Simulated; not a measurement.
**ThAs (rocksalt): from the first guess to the electronic structure**

Task: find the zero-pressure cell of ThAs (rocksalt) and describe its electrons.

Program: an electronic-structure code. Level of theory: DFT PBE, scalar-relativistic, plane waves, PAW. These are calculated values, not measurements.

## Step 1: The starting structure

The structure is cubic, space group Fm-3m (No. 225). The conventional cell has a = 6.127 Å, b = 6.127 Å, c = 6.127 Å, α = 90.00°, β = 90.00°, γ = 90.00°. Th (site symmetry m-3m) has 6 As at 3.06 Å as nearest neighbours. As (site symmetry m-3m) has 6 Th at 3.06 Å as nearest neighbours.

Structure file:

```cif
data_structure
_symmetry_space_group_name_H-M 'Fm-3m'
_symmetry_Int_Tables_number 225
_cell_length_a 6.1272
_cell_length_b 6.1272
_cell_length_c 6.1272
_cell_angle_alpha 90.000
_cell_angle_beta 90.000
_cell_angle_gamma 90.000
_cell_volume 230.03
loop_
_atom_site_label
_atom_site_type_symbol
_atom_site_symmetry_multiplicity
_atom_site_Wyckoff_symbol
_atom_site_fract_x
_atom_site_fract_y
_atom_site_fract_z
_atom_site_occupancy
Th1 Th 4 b 0.50000 0.00000 0.00000 1
As1 As 4 a 0.00000 0.00000 0.00000 1
```

## Step 2: At the starting volume

Input file input.yaml:

```yaml
crystal:
  lattice:
    - [0.0, 3.0635943922, 3.0635943922]
    - [3.0635943922, 0.0, 3.0635943922]
    - [3.0635943922, 3.0635943922, 0.0]
  atoms:
    - { symbol: Th, position: [0.5, 0.5, 0.5] }
    - { symbol: As, position: [0.0, 0.0, 0.0] }
basis:
  ecutwfc: 420
  ecutrho_ratio: 4
kpoints:
  mp_grid: { grid: [10, 10, 10] }
hamiltonian:
  xc: pbe
scf:
  occupations: { method: gaussian, width: 0.05 }
output:
  forces: true
  stress: true
  eigenvalues: true
```

What it wrote (excerpt; [...] marks lines left out):

```text
Warning: RAYON_NUM_THREADS=2 ignored (pool sized by the plan → 2); use --threads N
[...]
Pseudopotentials: kind: paw
Pseudopotential: Th, paw, valence charge 12, recommended cutoff 420 eV (normal), Th.paw
Pseudopotential: As, paw, valence charge 15, recommended cutoff 420 eV (normal), As.paw
Functional definition: PBE
[...]
Crystal: 2 atoms, lattice volume = 57.507 Å³
Basis set: ecut = 420 eV, 1139 PW (Γ), exchange–correlation on 60×60×60 points (8 copies of the dense FFT grid, shifted against one another)
Bands: 18, of which v1, the nominal top of the filled ones, is band 14 counted from 1 (13 counted from 0)
Symmetry: 48 space group operations
Space group: Fm-3m (ITA 225), of the structure as read, at distance tolerance 3.9e-5 Å
k-points: 47 of 1000
[...]
SCF iter   1: F=—  HF=-18092.537065 eV  |F-HF|=—  |Δ(HF+E_count)|=         —  Δρ=1.30e-3  dr2=4.78e-4  ethr=1.77e-3  ⟨swp⟩=4.1  Hψ=3365  notcnv=0
[...]
SCF iter   6: F=-18092.537208 eV  HF=-18092.537208 eV  |F-HF|=2.43e-9  |Δ(HF+E_count)|=   1.85e-9  Δρ=3.94e-6  dr2=8.13e-9  ethr=1.25e-10  ⟨swp⟩=3.4  Hψ=3490  notcnv=0
[...]
SCF converged after 6 iterations
Free energy (F): -18092.537208 eV
[...]
E sigma→0 (E₀):  -18092.535942 eV
Entropy (-TS):   -0.002533 eV (-1.266 meV/atom)
Fermi energy:    12.836547 eV
[...]
--- Forces (eV/Å), atoms counted from 1 ---
  atom   1  Th     0.00000000    -0.00000000     0.00000000
  atom   2  As     0.00000000    -0.00000000     0.00000000
[...]
--- Stress (GPa, compression-positive) ---
       -5.091477      -0.000000      -0.000000
       -0.000000      -5.091477      -0.000000
       -0.000000      -0.000000      -5.091477
  P = ⅓ Tr σ = -5.0915 GPa (-50.915 kbar)
--- Band table (eV; the first three rows and the last of 47) ---
  k-point 0: bands = ["-27.3356", "-22.4311", "-22.4311", "-22.4154", "-22.4154", "-22.4154", "-5.0568", "-5.0568", "-5.0568", "1.3599", "11.2283", "11.2283", "11.2283", "12.9515", "12.9515", "12.9515", "13.7473", "13.9735"]
[...]
```

Wall time 2 s (2 threads of an x86-64 CPU, shared host); peak memory 0.4 GiB.

Read off: volume 28.754 Å³/atom, pressure -5.09 GPa, no gap.

## Step 3: Stepping to 27.778 Å³/atom

Edit input.yaml of step 2 so:

```diff
@@ -2,5 +2,5 @@
   lattice:
-    - [0.0, 3.0635943922, 3.0635943922]
-    - [3.0635943922, 0.0, 3.0635943922]
-    - [3.0635943922, 3.0635943922, 0.0]
+    - [0.0, 3.0285319275, 3.0285319275]
+    - [3.0285319275, 0.0, 3.0285319275]
+    - [3.0285319275, 3.0285319275, 0.0]
   atoms:
```

What it wrote (excerpt; [...] marks lines left out):

```text
Warning: RAYON_NUM_THREADS=2 ignored (pool sized by the plan → 2); use --threads N
[...]
Pseudopotentials: kind: paw
Pseudopotential: Th, paw, valence charge 12, recommended cutoff 420 eV (normal), Th.paw
Pseudopotential: As, paw, valence charge 15, recommended cutoff 420 eV (normal), As.paw
Functional definition: PBE
[...]
Crystal: 2 atoms, lattice volume = 55.555 Å³
Basis set: ecut = 420 eV, 1067 PW (Γ), exchange–correlation on 60×60×60 points (8 copies of the dense FFT grid, shifted against one another)
Bands: 18, of which v1, the nominal top of the filled ones, is band 14 counted from 1 (13 counted from 0)
Symmetry: 48 space group operations
Space group: Fm-3m (ITA 225), of the structure as read, at distance tolerance 3.8e-5 Å
k-points: 47 of 1000
[...]
SCF iter   1: F=—  HF=-18092.581999 eV  |F-HF|=—  |Δ(HF+E_count)|=         —  Δρ=1.27e-3  dr2=3.28e-4  ethr=1.77e-3  ⟨swp⟩=4.1  Hψ=3378  notcnv=0
[...]
SCF iter   6: F=-18092.582287 eV  HF=-18092.582287 eV  |F-HF|=9.28e-9  |Δ(HF+E_count)|=   5.12e-8  Δρ=4.71e-6  dr2=7.77e-9  ethr=2.47e-10  ⟨swp⟩=6.0  Hψ=3470  notcnv=0
[...]
SCF converged after 6 iterations
Free energy (F): -18092.582287 eV
[...]
E sigma→0 (E₀):  -18092.581080 eV
Entropy (-TS):   -0.002413 eV (-1.206 meV/atom)
Fermi energy:    13.337003 eV
[...]
--- Forces (eV/Å), atoms counted from 1 ---
  atom   1  Th     0.00000000    -0.00000000    -0.00000000
  atom   2  As     0.00000000    -0.00000000     0.00000000
[...]
--- Stress (GPa, compression-positive) ---
       -2.214772      -0.000000       0.000000
       -0.000000      -2.214772       0.000000
       -0.000000      -0.000000      -2.214772
  P = ⅓ Tr σ = -2.2148 GPa (-22.148 kbar)
--- Band table (eV; the first three rows and the last of 47) ---
  k-point 0: bands = ["-26.7021", "-21.9102", "-21.9102", "-21.8930", "-21.8930", "-21.8930", "-4.4335", "-4.4335", "-4.4335", "1.7649", "11.7186", "11.7186", "11.7186", "13.4468", "13.4468", "13.4468", "14.2990", "14.5287"]
[...]
```

Run time: 1.9 s. Hardware: 2 threads of an x86-64 CPU, shared host; peak memory 0.39 GiB.

This gives: volume 27.778 Å³/atom, pressure -2.21 GPa, a metal on this mesh.

## Step 4: Stepping to 27.137 Å³/atom

Edit input.yaml of step 3 so:

```diff
@@ -2,5 +2,5 @@
   lattice:
-    - [0.0, 3.0285319275, 3.0285319275]
-    - [3.0285319275, 0.0, 3.0285319275]
-    - [3.0285319275, 3.0285319275, 0.0]
+    - [0.0, 3.0050486522, 3.0050486522]
+    - [3.0050486522, 0.0, 3.0050486522]
+    - [3.0050486522, 3.0050486522, 0.0]
   atoms:
```

What it wrote (excerpt; [...] marks lines left out):

```text
Warning: RAYON_NUM_THREADS=2 ignored (pool sized by the plan → 2); use --threads N
[...]
Pseudopotentials: kind: paw
Pseudopotential: Th, paw, valence charge 12, recommended cutoff 420 eV (normal), Th.paw
Pseudopotential: As, paw, valence charge 15, recommended cutoff 420 eV (normal), As.paw
Functional definition: PBE
[...]
Crystal: 2 atoms, lattice volume = 54.273 Å³
Basis set: ecut = 420 eV, 1067 PW (Γ), exchange–correlation on 60×60×60 points (8 copies of the dense FFT grid, shifted against one another)
Bands: 18, of which v1, the nominal top of the filled ones, is band 14 counted from 1 (13 counted from 0)
Symmetry: 48 space group operations
Space group: Fm-3m (ITA 225), of the structure as read, at distance tolerance 3.8e-5 Å
k-points: 47 of 1000
[...]
SCF iter   1: F=—  HF=-18092.590893 eV  |F-HF|=—  |Δ(HF+E_count)|=         —  Δρ=1.29e-3  dr2=2.78e-4  ethr=1.77e-3  ⟨swp⟩=4.1  Hψ=3389  notcnv=0
[...]
SCF iter   6: F=-18092.591323 eV  HF=-18092.591323 eV  |F-HF|=4.77e-9  |Δ(HF+E_count)|=   1.29e-7  Δρ=3.58e-6  dr2=4.23e-9  ethr=3.70e-10  ⟨swp⟩=5.7  Hψ=3709  notcnv=0
[...]
SCF converged after 6 iterations
Free energy (F): -18092.591323 eV
[...]
E sigma→0 (E₀):  -18092.590164 eV
Entropy (-TS):   -0.002319 eV (-1.159 meV/atom)
Fermi energy:    13.682848 eV
[...]
--- Forces (eV/Å), atoms counted from 1 ---
  atom   1  Th     0.00000000    -0.00000000     0.00000000
  atom   2  As     0.00000000    -0.00000000    -0.00000000
[...]
--- Stress (GPa, compression-positive) ---
        0.002880       0.000000       0.000000
        0.000000       0.002880      -0.000000
        0.000000      -0.000000       0.002880
  P = ⅓ Tr σ = 0.0029 GPa (0.029 kbar)
--- Band table (eV; the first three rows and the last of 47) ---
  k-point 0: bands = ["-26.2645", "-21.5504", "-21.5504", "-21.5322", "-21.5322", "-21.5322", "-4.0027", "-4.0027", "-4.0027", "2.0468", "12.0587", "12.0587", "12.0587", "13.7892", "13.7892", "13.7892", "14.6783", "14.9134"]
[...]
```

It took 1.9 s on 2 threads of an x86-64 CPU, shared host; peak memory 0.39 GiB.

This gives: volume 27.137 Å³/atom, pressure 0.00 GPa, metallic.

## Step 5: The way to zero pressure

| step | level | mesh | relaxed | volume (Å³/atom) | pressure (GPa) |
| --- | --- | --- | --- | --- | --- |
| 2 | PBE | 10×10×10 | nothing | 28.754 | -5.09 |
| 3 | PBE | 10×10×10 | nothing | 27.778 | -2.21 |
| 4 | PBE | 10×10×10 | nothing | 27.137 | 0.00 |

How the cell compares, before and after:

| cell as typed | before | after | change |
| --- | --- | --- | --- |
| a (Å) | 4.333 | 4.250 | -1.9 % |
| b (Å) | 4.333 | 4.250 | -1.9 % |
| c (Å) | 4.333 | 4.250 | -1.9 % |
| volume (Å³/atom) | 28.754 | 27.137 | -5.6 % |
| shortest distance (Å) | 3.064 | 3.005 | -1.9 % |
| space group | Fm-3m | Fm-3m | same |

## Step 6: A single point with the electronic structure

Edit input.yaml of step 4 so:

```diff
@@ -13,2 +13,7 @@
   mp_grid: { grid: [10, 10, 10] }
+  band_path:
+    path:
+      - [[0.0, 0.0, 0.0], [0.5, 0.0, 0.5], [0.625, 0.25, 0.625]]
+      - [[0.375, 0.375, 0.75], [0.0, 0.0, 0.0], [0.5, 0.5, 0.5], [0.5, 0.25, 0.75], [0.5, 0.0, 0.5]]
+    npoints: 14
 hamiltonian:
@@ -17,2 +22,3 @@
   occupations: { method: gaussian, width: 0.05 }
+  n_extra_bands: 12
 output:
@@ -21 +27,5 @@
   eigenvalues: true
+  populations: true
+  hubbard: { sites: [{ species: Th, l: f }] }
+  dos: { projected: true, de: 0.02, nscf_kmesh: { grid: [15, 15, 15] } }
+  bader: true
```

What it wrote:

```text
Warning: RAYON_NUM_THREADS=2 ignored (pool sized by the plan → 2); use --threads N
Th: projections on atomic orbitals take those of the free atom [Xe 4f14 5d10] 5f0 6s2 6p6 6d2 7s2, of charge +0.00 (hamiltonian.pseudopotentials.projection_atoms); the dataset's partial waves leave at most 9.8e-5 of an orbital's norm unspanned inside its sphere
scf.n_extra_bands = 12 over 14 filled bands (N_el = 27.0): the run solves 26 bands
Engine: dft, x86_64-unknown-linux-gnu
Pseudopotentials: kind: paw
Pseudopotential: Th, paw, valence charge 12, recommended cutoff 420 eV (normal), Th.paw
Pseudopotential: As, paw, valence charge 15, recommended cutoff 420 eV (normal), As.paw
Functional definition: PBE
  parameter kappa = 0.804
  parameter beta = 0.06672455060314922
  exchange = pbe_x(kappa = kappa, mu = beta*pi^2/3)
  correlation = pbe_c(beta = beta)
Crystal: 2 atoms, lattice volume = 54.273 Å³
Basis set: ecut = 420 eV, 1067 PW (Γ), exchange–correlation on 60×60×60 points (8 copies of the dense FFT grid, shifted against one another)
Bands: 26, of which v1, the nominal top of the filled ones, is band 14 counted from 1 (13 counted from 0)
Symmetry: 48 space group operations
Space group: Fm-3m (ITA 225), of the structure as read, at distance tolerance 3.8e-5 Å
k-points: 47 of 1000
Non-local potential: Th, projectors of the file, l = 0: 3, l = 1: 2, l = 2: 2, l = 3: 3
Non-local potential: As, projectors of the file, l = 0: 2, l = 1: 2, l = 2: 3, l = 3: 1
PAW form: soft (Blöchl's): semilocal exchange-correlation on the pseudo side does not see the compensation charge
PAW one-centre angular grid: Th, 590 points (default); XC on 64 Gauss nodes
PAW one-centre angular grid: As, 590 points (default); XC on 64 Gauss nodes
Initial density: superposition of atomic densities (neutral atoms: chi_scale 0, normalization atom), corrected by the library's trained network
Initial wavefunctions: pseudopotential atomic-orbital guess
Functional: x = pbe(κ = 0.804, μ = 0.2195149727645171), c = pbe(β = 0.06672455060314922)
SCF iter   1: F=—  HF=-18092.591218 eV  |F-HF|=—  |Δ(HF+E_count)|=         —  Δρ=1.28e-3  dr2=3.02e-4  ethr=1.77e-3  ⟨swp⟩=5.9  Hψ=5414  notcnv=0  defer=9
preconditioner: auto → Kerker (q_TF=auto, 2.429 Å⁻¹)  [metal: Δε(μ)=0.029 eV  Ē_g=12.927 eV  σ=0.050 eV  W_gap=0.30  n_scr=14 (ndim 8)  ℏωp=19.5 eV  f_vac=0.000  D(μ)=1.86/eV (n_scr^D=14)]
SCF iter   2: F=—  HF=-18092.591207 eV  |F-HF|=—  |Δ(HF+E_count)|=   1.06e-5  Δρ=7.16e-4  dr2=1.03e-4  ethr=1.12e-6  ⟨swp⟩=2.3  Hψ=2243  notcnv=0  defer=30
SCF iter   3: F=—  HF=-18092.591315 eV  |F-HF|=—  |Δ(HF+E_count)|=   1.08e-4  Δρ=2.48e-4  dr2=1.61e-5  ethr=3.83e-7  ⟨swp⟩=2.0  Hψ=1608  notcnv=0  defer=30
SCF iter   4: F=—  HF=-18092.591323 eV  |F-HF|=—  |Δ(HF+E_count)|=   7.15e-6  Δρ=8.05e-5  dr2=2.91e-6  ethr=5.96e-8  ⟨swp⟩=2.0  Hψ=1604  notcnv=0  defer=30
iter 5 did not close the SCF: its close was put off for the readings that it lacked (scf_convergence_deferred on its scf_iter line)
SCF iter   5: F=-18092.591323 eV  HF=-18092.591323 eV  |F-HF|=3.81e-8  |Δ(HF+E_count)|=   6.11e-7  Δρ=1.65e-5  dr2=8.62e-8  ethr=1.08e-8  ⟨swp⟩=2.0  Hψ=1606  notcnv=0  defer=30
SCF iter   6: F=-18092.591323 eV  HF=-18092.591323 eV  |F-HF|=2.84e-9  |Δ(HF+E_count)|=   8.13e-8  Δρ=2.68e-6  dr2=2.35e-9  ethr=3.19e-10  ⟨swp⟩=7.0  Hψ=5041  notcnv=0
SCF 1 converged in 6 iterations: F = -18092.591323 eV  dr2 = 2.35e-9
NSCF: frozen V_eff on 86 k-points
NSCF: frozen V_eff on 120 k-points
SCF converged after 6 iterations
Free energy (F): -18092.591323 eV
Harris-Foulkes:  -18092.591323 eV  (|F-HF|=2.84e-9)
Internal energy: -18092.589005 eV  (E = F + TS)
E sigma→0 (E₀):  -18092.590164 eV
Entropy (-TS):   -0.002319 eV (-1.159 meV/atom)
Fermi energy:    13.682853 eV
--- Per-component energies (eV) ---
  E_band       = -210.390386
  E_kinetic    = 329.043957
  E_local      = -2165.670464  (includes V_loc(G=0)·N_el)
  E_nonlocal   = -511.709067
  E_hartree    = 1105.250908
  E_xc         = -468.568387
  E_vxc        = -257.507900  (∫ρ·V_xc dr)
  E_paw        = -13884.257619  (= ΣΔE_a)
  E_vpaw       = 184.951417  (= ΣTr[D̂ρ^β])
  E_aug_tail   = 0.000008  (compensation charges beyond the density's cutoff)
  E_ewald      = -2496.678340
  E_smearing   = -0.002319  (= −TS)
  E_closure    = 0.000000  (closes the sum)
  Σ components = -18092.591323   (vs F -18092.591323, Δ=0.00e0)
--- Forces (eV/Å), atoms counted from 1 ---
  atom   1  Th     0.00000000    -0.00000000     0.00000000
  atom   2  As     0.00000000    -0.00000000     0.00000000
  max |Σ_I F_I| component: 1.70e-29 eV/Å
--- Stress (GPa, compression-positive) ---
        0.002873      -0.000000      -0.000000
       -0.000000       0.002873       0.000000
       -0.000000       0.000000       0.002873
  P = ⅓ Tr σ = 0.0029 GPa (0.029 kbar)
--- Band table (eV; the first three rows and the last of 47) ---
  k-point 0: bands = ["-26.2645", "-21.5505", "-21.5505", "-21.5322", "-21.5322", "-21.5322", "-4.0027", "-4.0027", "-4.0027", "2.0468", "12.0587", "12.0587", "12.0587", "13.7892", "13.7892", "13.7892", "14.6783", "14.9134", "14.9134", "15.7214", "15.9686", "15.9686", "15.9686", "17.4735", "17.4735", "17.4735"]
  k-point 1: bands = ["-26.2619", "-21.5505", "-21.5505", "-21.5322", "-21.5322", "-21.5322", "-4.0941", "-4.0071", "-4.0071", "2.2196", "11.5164", "11.7803", "11.7803", "13.6925", "13.9196", "13.9196", "14.9706", "15.1070", "15.1070", "15.9719", "16.0148", "16.0148", "16.1329", "17.6736", "17.7332", "17.7332"]
  k-point 2: bands = ["-26.2549", "-21.5507", "-21.5507", "-21.5322", "-21.5320", "-21.5320", "-4.3165", "-4.0185", "-4.0185", "2.6701", "10.4856", "11.2348", "11.2348", "13.6560", "14.2420", "14.2420", "15.3911", "15.3911", "15.4015", "15.9805", "16.1557", "16.1557", "16.7355", "18.3796", "18.5492", "18.5492"]
  k-point 46: bands = ["-26.2298", "-21.5506", "-21.5471", "-21.5321", "-21.5317", "-21.5313", "-4.4655", "-4.3581", "-4.2924", "3.0263", "10.2679", "11.2293", "11.2858", "13.6854", "14.6050", "15.3810", "15.4479", "15.5569", "15.8127", "15.8374", "17.0304", "17.3482", "17.4075", "18.1805", "18.4902", "21.7539"]
--- Löwdin populations: 2 sites ---
  site symbol       q [e]
     0     Th     11.7236
     1     As     15.2298
  spilling = 0.001727 (of n_electrons = 27.000000)
--- Bader charges: 2 sites ---
  site symbol  charge [e]  shift [e]
     0     Th      1.6989     0.0000
     1     As     -1.6989     0.0000
  estimated error of the sums over rays = 5.2e-4 e
--- Occupation matrices: 1 shell (Löwdin-built; ε = 2.00e-2, provisional) ---
  Th0 f_5F: site group Oh (m-3m)
  Th0 f_5F -      Tr n = 0.2837  λ = 0.026 0.030 0.030 0.030 0.056 0.056 0.056  [4× z(x2-y2) 0.25 (T2u 0.75) T2u(0.75) | 3× z3 0.33 (T1u 1.00) T1u(1.00)]
  Tr n, λ and their labels are of the run-group-symmetrised matrices; stabiliser: 96 of 96 elements of G0×{1,Θ} (closed), max defect 2.6e-16 at τ = 4.2e-3
```

Run time: 14 s. Hardware: 2 threads of an x86-64 CPU, shared host; peak memory 0.42 GiB.

In short: volume 27.137 Å³/atom, pressure 0.00 GPa, metallic.

Band energies at the corners of the path (eV from the Fermi level), the three nearest on each side:

```
point             filled           empty
    Γ  -1.62 -1.62 -1.62  0.11 0.11 0.11
    X  -1.94 -1.64 -1.64  1.59 1.66 1.84
    U  -2.51 -2.38 -0.49  1.41 1.42 1.75
    K  -2.51 -2.38 -0.49  1.41 1.42 1.75
    L  -5.20 -3.39 -3.39  0.82 1.34 1.34
    W  -3.57 -2.45 -2.45  0.49 0.49 1.73
```

Bands that cross the Fermi level on the path (counted from 0), with the number of crossings: 13: 7.

Counts of states by energy window, in eV from the Fermi level:

```
from  to  total  Th 5f  Th 6d  As 4p
  -7  -6   0.00   0.00   0.00   0.00
  -6  -5   0.01   0.00   0.00   0.00
  -5  -4   0.84   0.02   0.22   0.41
  -4  -3   1.45   0.05   0.43   0.79
  -3  -2   3.36   0.16   1.08   1.93
  -2  -1   0.48   0.08   0.14   0.24
  -1   0   0.80   0.20   0.47   0.10
   0   1   1.62   0.73   0.72   0.07
   1   2   6.89   5.78   0.86   0.04
   2   3   5.62   4.94   0.57   0.03
```

The projection uses the shells of the potentials' files: it has no valence p orbitals on Th, so such weight is missing from the shares.

## Step 7: Summary of results

```
                 quantity                                                                      value
              space group                                                            Fm-3m (No. 225)
        conventional cell  a = 6.010 Å, b = 6.010 Å, c = 6.010 Å, α = 90.00°, β = 90.00°, γ = 90.00°
                   volume                                                             27.137 Å³/atom
                 pressure                                                                   0.00 GPa
                      gap                                                               none (metal)
states at the Fermi level                                                        1.5 per eV per cell
            Bader charges                                                       Th +1.70; As -1.70 e
```

What this shows: From the first run shown, the volume went from 28.75 to 27.14 Å³/atom (-5.6 %) in 3 runs, where the pressure is zero within 0.01 GPa. It comes out metallic; the largest share of the states at the Fermi level is Th 6d (54 % of the projected weight, then Th 5f with 36 %). Th gives up the most charge, +1.70 e by Bader's partition. Spin–orbit coupling is left out, though the cell holds Th; in elements this heavy it can shift levels and gaps by tenths of an eV.
